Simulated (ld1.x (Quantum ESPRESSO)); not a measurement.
**A PAW potential for Eu, from input to tests**

Task: generate the file, and judge it by its errors in other configurations, its logarithmic derivatives, its ghosts and its cutoff.

The numbers are computed with ld1.x (Quantum ESPRESSO) 7.5 (LDA (PW92), scalar-relativistic, spin-unpolarised reference atom).

## (1) The design

The settings as typed:

* element: europium (Eu, Z = 63)
* type: PAW
* frozen core: [Kr] 4d10
* valence charge: 17
* reference configuration: 4f7 5s2 5p6 5d0.5 6s1.5 6p0
* partial waves: 5s (bound): rcut 1.80, rcutus 2.10 bohr; 6s (bound): rcut 1.80, rcutus 2.10 bohr; 5p (bound): rcut 2.15, rcutus 2.55 bohr; 6p (bound, empty): rcut 2.15, rcutus 2.55 bohr; 5d (bound): rcut 2.35, rcutus 2.60 bohr; 5d channel at 1.35 Ry: rcut 2.35, rcutus 2.60 bohr; 4f (bound): rcut 0.85, rcutus 1.15 bohr; 4f channel at 0.15 Ry: rcut 0.85, rcutus 1.15 bohr
* local potential: all-electron potential smoothed inside 1.20 bohr (lloc = -2)
* core correction: Bessel-smoothed model core inside 0.65 bohr
* augmentation charge: PSQ, radius 0.95 bohr

## (2) Generating the potential

The input, Eu.in:

```
 &input
   title='Eu', zed=63., rel=1, dft='PW', iswitch=3,
   config='[Xe] 4f7 5d0.5 6s1.5 6p0',
   nld=4, rlderiv=2.85, eminld=-5.0, emaxld=5.0, deld=0.02
 /
 &inputp
   pseudotype=3, lpaw=.true., tm=.true., lloc=-2, rcloc=1.20,
   nlcc=.true., new_core_ps=.true., rcore=0.65,
   which_augfun='PSQ', rmatch_augfun=0.95,
   file_pseudopw='Eu.UPF', file_wfcaegen='ae.wfc', file_wfcncgen='nc.wfc', file_beta='beta', file_chi='chi', file_wfcusgen='us.wfc'
 /
8
5S  1  0   2.00   0.00  1.80  2.10  0.0
6S  2  0   1.50   0.00  1.80  2.10  0.0
5P  2  1   6.00   0.00  2.15  2.55  0.0
6P  3  1   0.00   0.00  2.15  2.55  0.0
5D  3  2   0.50   0.00  2.35  2.60  0.0
5D  3  2   0.00   1.35  2.35  2.60  0.0
4F  4  3   7.00   0.00  0.85  1.15  0.0
4F  4  3   0.00   0.15  0.85  1.15  0.0
 &test
   configts(1)='4f7 5s2 5p6 5d0.5 6s1.5 6p0'
 /
```

On the command line:

```console
$ ld1.x < Eu.in > Eu.out
```

What the program wrote to Eu.out (without the banner and most projector matrices):

```text
     Program LD1 v.7.5
     --------------------------- All-electron run ----------------------------

     Eu
     scalar relativistic calculation

     atomic number is 63.00
     dft =PW   lsd =0 sic =0 latt =0  beta=0.20 tr2=1.0E-14
     Exchange-correlation= PW
                           (   1   4   0   0   0   0   0)
     mesh =1261 r(mesh) = 100.16965 a.u. xmin = -7.00 dx = 0.01250
     1 Ry =  13.60569312 eV, c = 137.03599908

     n l     nl                  e(Ry)          e(Ha)          e(eV)
     1 0     1S 1( 2.00)     -3551.7915     -1775.8958    -48324.5855
     2 0     2S 1( 2.00)      -583.2941      -291.6471     -7936.1211
     2 1     2P 1( 6.00)      -519.9141      -259.9571     -7073.7922
     3 0     3S 1( 2.00)      -128.2865       -64.1433     -1745.4274
     3 1     3P 1( 6.00)      -108.5627       -54.2814     -1477.0708
     4 0     4S 1( 2.00)       -25.3973       -12.6986      -345.5475
     4 1     4P 1( 6.00)       -18.9048        -9.4524      -257.2130
     3 2     3D 1(10.00)       -82.1354       -41.0677     -1117.5096
     5 0     5S 1( 2.00)        -3.2476        -1.6238       -44.1865
     5 1     5P 1( 6.00)        -1.7127        -0.8563       -23.3020
     4 2     4D 1(10.00)        -9.8593        -4.9297      -134.1427
     4 3     4F 1( 7.00)        -0.1731        -0.0866        -2.3555
     5 2     5D 1( 0.50)        -0.1032        -0.0516        -1.4039
     6 0     6S 1( 1.50)        -0.2630        -0.1315        -3.5783
     6 1     6P 1( 0.00)        -0.0857        -0.0429        -1.1666

     final scf error:  3.7E-15 reached in  34 iterations

     Etot =  -21673.283385 Ry,  -10836.641692 Ha, -294880.042704 eV

     Ekin =   23215.434626 Ry,   11607.717313 Ha,  315862.079235 eV
     Encl =  -52845.939498 Ry,  -26422.969749 Ha, -719005.635610 eV
     Eh   =    8426.458407 Ry,    4213.229203 Ha,  114647.807199 eV
     Exc  =    -469.236919 Ry,    -234.618460 Ha,   -6384.293528 eV

     normalization and overlap integrals

     s(1S/1S) =  1.000000  <r> =   0.0223  <r2> =    0.0007  r(max) =   0.0142
     s(2S/2S) =  1.000000  <r> =   0.0952  <r2> =    0.0107  r(max) =   0.0806
     s(2P/2P) =  1.000000  <r> =   0.0839  <r2> =    0.0086  r(max) =   0.0652
     s(3S/3S) =  1.000000  <r> =   0.2498  <r2> =    0.0713  r(max) =   0.2304
     s(3P/3P) =  1.000000  <r> =   0.2482  <r2> =    0.0714  r(max) =   0.2247
     s(4S/4S) =  1.000000  <r> =   0.5663  <r2> =    0.3621  r(max) =   0.5256
     s(4P/4P) =  1.000000  <r> =   0.5997  <r2> =    0.4092  r(max) =   0.5526
     s(3D/3D) =  1.000000  <r> =   0.2260  <r2> =    0.0601  r(max) =   0.1839
     s(5S/5S) =  1.000000  <r> =   1.3806  <r2> =    2.1484  r(max) =   1.2298
     s(5P/5P) =  1.000000  <r> =   1.6359  <r2> =    3.0535  r(max) =   1.4111
     s(4D/4D) =  1.000000  <r> =   0.6544  <r2> =    0.4973  r(max) =   0.5737
     s(4F/4F) =  1.000001  <r> =   0.9821  <r2> =    1.3727  r(max) =   0.5882
     s(5D/5D) =  1.000000  <r> =   3.4922  <r2> =   15.5918  r(max) =   2.2130
     s(6S/6S) =  1.000000  <r> =   4.2802  <r2> =   20.8877  r(max) =   3.6034
     s(6P/6P) =  1.000000  <r> =   6.1123  <r2> =   43.0726  r(max) =   5.0499

     ------------------------ End of All-electron run ------------------------

     --------------------- Generating PAW atomic setup --------------------

      Generating local potential from pseudized AE potential:
      Matching radius rcloc =   1.2000
      Enforcing V''(0)=0 (lloc=-2)

      Local pseudo, rcloc= 1.199 Estimated cut-off energy=    21.96 Ry

      Computing core charge for nlcc:

       r > 0.65 : true rho core
      Core charge pseudized with two Bessel functions
      Integrated core pseudo-charge :  24.76
      Wfc-us  5S rcutus= 2.079  Estimated cut-off energy=    12.52 Ry
      Wfc-us  6S rcutus= 2.079  Estimated cut-off energy=    24.70 Ry
      Wfc-us  5P rcutus= 2.539  Estimated cut-off energy=    13.16 Ry
      Wfc-us  6P rcutus= 2.539  Estimated cut-off energy=    24.18 Ry
      Wfc-us  5D rcutus= 2.604  Estimated cut-off energy=    16.53 Ry
      Wfc-us  5D rcutus= 2.604  Estimated cut-off energy=    25.15 Ry
      Wfc-us  4F rcutus= 1.141  Estimated cut-off energy=   120.68 Ry
      Wfc-us  4F rcutus= 1.141  Estimated cut-off energy=   122.72 Ry

     Required augmentation: PSQ   radius:    0.950000

     Q pseudized with Bessel functions
     Expected ecutrho=     642.7266 due to l1=  3   l2=  3

     Estimated PAW energy = -627.130466 Ryd

     The PAW screened D coefficients
    12.14584     4.58964     0.00000     0.00000     0.00000     0.00000
     0.00000     0.00000
     4.58964     1.71325     0.00000     0.00000     0.00000     0.00000
     0.00000     0.00000
     0.00000     0.00000     1.32780     1.02650     0.00000     0.00000
     0.00000     0.00000
     0.00000     0.00000     1.02650     0.47701     0.00000     0.00000
     0.00000     0.00000
     0.00000     0.00000     0.00000     0.00000     0.16763     0.25369
     0.00000     0.00000
     0.00000     0.00000     0.00000     0.00000     0.25369     0.35381
     0.00000     0.00000
     0.00000     0.00000     0.00000     0.00000     0.00000     0.00000
    -4.01935    -2.34801
     0.00000     0.00000     0.00000     0.00000     0.00000     0.00000
    -2.34801    -1.37024

     The PAW descreened D coefficients (US)
     1.88013     0.22253     0.00000     0.00000     0.00000     0.00000
     0.00000     0.00000
     0.22253    -0.11631     0.00000     0.00000     0.00000     0.00000
     0.00000     0.00000
     0.00000     0.00000     2.28744     0.12505     0.00000     0.00000
     0.00000     0.00000
     0.00000     0.00000     0.12505    -0.26140     0.00000     0.00000
     0.00000     0.00000
     0.00000     0.00000     0.00000     0.00000     0.41923     0.50221
     0.00000     0.00000
     0.00000     0.00000     0.00000     0.00000     0.50221     0.57389
     0.00000     0.00000
     0.00000     0.00000     0.00000     0.00000     0.00000     0.00000
     2.70881     1.74269
     0.00000     0.00000     0.00000     0.00000     0.00000     0.00000
     1.74269     1.11494

     ------------------- End of pseudopotential generation -------------------

     [... the all-electron block is printed once more ...]


     Computing logarithmic derivative in   2.85947
     Computing logarithmic derivative in   2.85947
     Computing the partial wave expansion
     R is outside the sphere for l=    0 j= 0.00
     R is outside the sphere for l=    0 j= 0.00
     R is outside the sphere for l=    1 j= 0.00
     R is outside the sphere for l=    1 j= 0.00
     R is outside the sphere for l=    2 j= 0.00
     R is outside the sphere for l=    2 j= 0.00
     R is outside the sphere for l=    3 j= 0.00
     R is outside the sphere for l=    3 j= 0.00

     ---------------------- Testing the pseudopotential ----------------------

     Eu
     scalar relativistic calculation

     atomic number is 63.00   valence charge is 17.00
     dft = SLA  PW   NOGX NOGC   lsd =0 sic =0 latt =0  beta=0.20 tr2=1.0E-14
     mesh =1261 r(mesh) = 100.16965 xmin = -7.00 dx = 0.01250

     n l     nl             e AE (Ry)        e PS (Ry)    De AE-PS (Ry)
     4 3     4F   1( 7.00)       -0.17312       -0.17320        0.00008
     1 0     5S   1( 2.00)       -3.24764       -3.24773        0.00008
     2 1     5P   1( 6.00)       -1.71266       -1.71274        0.00008
     3 2     5D   1( 0.50)       -0.10318       -0.10323        0.00005
     2 0     6S   1( 1.50)       -0.26300       -0.26303        0.00003
     3 1     6P   1( 0.00)       -0.08574       -0.08578        0.00003

     eps = 3.8E-15  iter =  8

     Etot =  -21673.283385 Ry,  -10836.641692 Ha, -294880.042704 eV
     Etotps =  -627.130373 Ry,    -313.565187 Ha,   -8532.543404 eV

     Ekin =     371.216892 Ry,     185.608446 Ha,    5050.663114 eV
     Encl =    -707.291850 Ry,    -353.645925 Ha,   -9623.195865 eV
     Ehrt =     178.181407 Ry,      89.090703 Ha,    2424.281542 eV
     Ecxc =    -469.236822 Ry,    -234.618411 Ha,   -6384.292196 eV
     (Ecc =     -84.999146 Ry,     -42.499573 Ha,   -1156.472291 eV)

     ---------------------- End of pseudopotential test ----------------------
```

Wall time 3.3 s (1 thread of Neoverse-V1, shared host). (Generation and the later configuration tests together.)

Partial waves on a coarse radial grid (AE all-electron, PS pseudo):

```
r (bohr)    6s AE    6s PS    6p AE    6p PS
   0.130  -0.0489  -0.1212  -0.0427  -0.0121
   0.260  -0.0329  -0.2321  -0.0220  -0.0465
   0.390   0.1343  -0.3238   0.0832  -0.0981
   0.520   0.1249  -0.3894   0.0939  -0.1590
   0.650   0.0049  -0.4254   0.0340  -0.2205
   0.780  -0.1231  -0.4312  -0.0440  -0.2737
   0.910  -0.2102  -0.4092  -0.1101  -0.3115
   1.040  -0.2462  -0.3640  -0.1538  -0.3291
   1.170  -0.2381  -0.3013  -0.1743  -0.3252
   1.300  -0.1976  -0.2273  -0.1750  -0.3009
   1.430  -0.1364  -0.1476  -0.1605  -0.2603
   1.560  -0.0638  -0.0663  -0.1350  -0.2086
   1.690   0.0131   0.0135  -0.1021  -0.1515
   1.820   0.0894   0.0900  -0.0647  -0.0940
   1.950   0.1620   0.1621  -0.0250  -0.0396
   2.080   0.2289   0.2289   0.0156   0.0099
   2.210   0.2890   0.2890   0.0558   0.0543
   2.340   0.3419   0.3419   0.0948   0.0947
   2.470   0.3876   0.3876   0.1321   0.1321
   2.600   0.4264   0.4264   0.1674   0.1674
   2.730   0.4586   0.4586   0.2005   0.2005
   2.860   0.4846   0.4846   0.2312   0.2312
   2.990   0.5052   0.5052   0.2596   0.2596
   3.120   0.5208   0.5208   0.2856   0.2856
   3.250   0.5318   0.5318   0.3092   0.3092
   3.380   0.5389   0.5389   0.3306   0.3306
```

(Part 1 of 2 ends here.)
